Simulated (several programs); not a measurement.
Cd2TeS (ordering on zincblende) from semi-empirical methods to plane-wave DFT

Cd2TeS, ordered on the zincblende lattice (P-4m2) with 4 atoms a cell, relaxed with r2SCAN in the unnamed code, was computed with several methods. The symmetry is P-4m2 (No. 115, tetragonal); conventional cell a = 4.408 Å, c = 6.182 Å, 30.03 Å³ an atom. S is surrounded by 4 Cd at 2.59 Å; Cd is surrounded by 2 S at 2.59 Å and 2 Te at 2.80 Å; Te is surrounded by 4 Cd at 2.80 Å. Values at 0 K without nuclear motion; spin polarisation is off, and the phase may be a hypothetical one.

```
CELL_PARAMETERS angstrom
4.40802 0.00000 0.00000
0.00000 4.40802 0.00000
0.00000 0.00000 6.18223
ATOMIC_POSITIONS crystal
S 0.00000 0.00000 0.00000
Cd 0.00000 0.50000 0.78002
Te 0.50000 0.50000 0.50000
Cd 0.50000 0.00000 0.21998
```

Gaps and times are for a single point on this cell; volume and bulk modulus come from each method's own relaxation or energy curve at fixed shape, which is too stiff where a cell has free coordinates or axes. Times are rough, from shared hosts (Arm Neoverse V1). A dagger marks a closed or tiny gap in a crystal that DFT finds insulating: a failure of the method or a wrong SCF state. A double dagger marks a value from a curve with shape and coordinates held. A star marks a curve whose lowest point is an end point. PM6 (MOPAC), PM7 (MOPAC), GFN1-xTB (tblite), GFN2-xTB (tblite) treat a cluster of cells at its zone centre, which samples few k points: where these miss a band edge, the gap comes out too large for that reason alone. Gaps from k meshes are read at a limited set of points (mesh, symmetry points, PBE's band edges), so each method's own least gap may be somewhat smaller. Force fields have no electrons; where one was fitted to this phase, its volume and modulus reflect the fit. xTB and the PM methods were fitted mostly to molecules, and can miss a solid's gap by electronvolts. Minimal bases can be far off for gaps. Times of the plane-wave ladder aren't listed, since it ran on unlike processors and cards. GLLB-SC's gap includes the derivative discontinuity. G0W0 is at finite bands, cutoff and mesh. d marks a direct gap, i an indirect one (no mark: not told apart), a dash a value that wasn't computed or didn't pass its checks.

```tsv
method	kind	gap (eV)	own volume (Å³/atom)	bulk modulus (GPa)	atoms computed	processor time
CdTeZnSeHgS0.sw (LAMMPS)	force field	–	29.13	49‡	4	–
GFN1-xTB (tblite)	tight binding	0.00†	33.12*‡	39*‡	cluster	–
PM7 (MOPAC)	semi-empirical	6.04	28.72‡	136‡	cluster	–
light PBE (260 eV and a coarse mesh)	light plane-wave	0.42 d	–	–	4	1.9 s
GFN2-xTB (tblite)	tight binding	0.71	33.43*‡	27*‡	cluster	–
PM6 (MOPAC)	semi-empirical	2.61	–	–	cluster	–
PBE/SZV (CP2K)	small basis	0.68 d	30.99‡	52‡	4	–
PBE	semilocal	0.50 d	30.85	43‡	4	–
PBE/DZVP (CP2K)	small basis	0.49 d	31.36‡	42‡	4	–
PBE/single zeta (GPAW)	small basis	0.58 d	–	–	4	–
r2SCAN	semilocal	0.93 d	30.03	49‡	4	–
GLLB-SC (GPAW)	model potential	1.26	–	–	4	–
PBE+SOC	semilocal	0.30 d	–	–	4	–
HSE06	hybrid	1.35 d	–	–	4	–
PBE0	hybrid	1.98 d	–	–	4	–
G0W0@PBE (140 eV screening cutoff)	many-body	1.00	–	–	4	–
G0W0@HSE06 (140 eV screening cutoff)	many-body	1.61	–	–	4	–
```

Against HSE06 (1.35 eV) and with closed or daggered gaps left aside, the nearest gap at the points sampled is that of GLLB-SC (GPAW) (-0.09 eV) and the farthest that of PM7 (MOPAC) (+4.69 eV). HSE06 is only a yardstick of convenience, and nearness to it can be luck.

Volumes against r2SCAN's: CdTeZnSeHgS0.sw (LAMMPS) -3.0 %, PBE +2.7 %.

Only the rows marked +SOC include spin-orbit coupling.
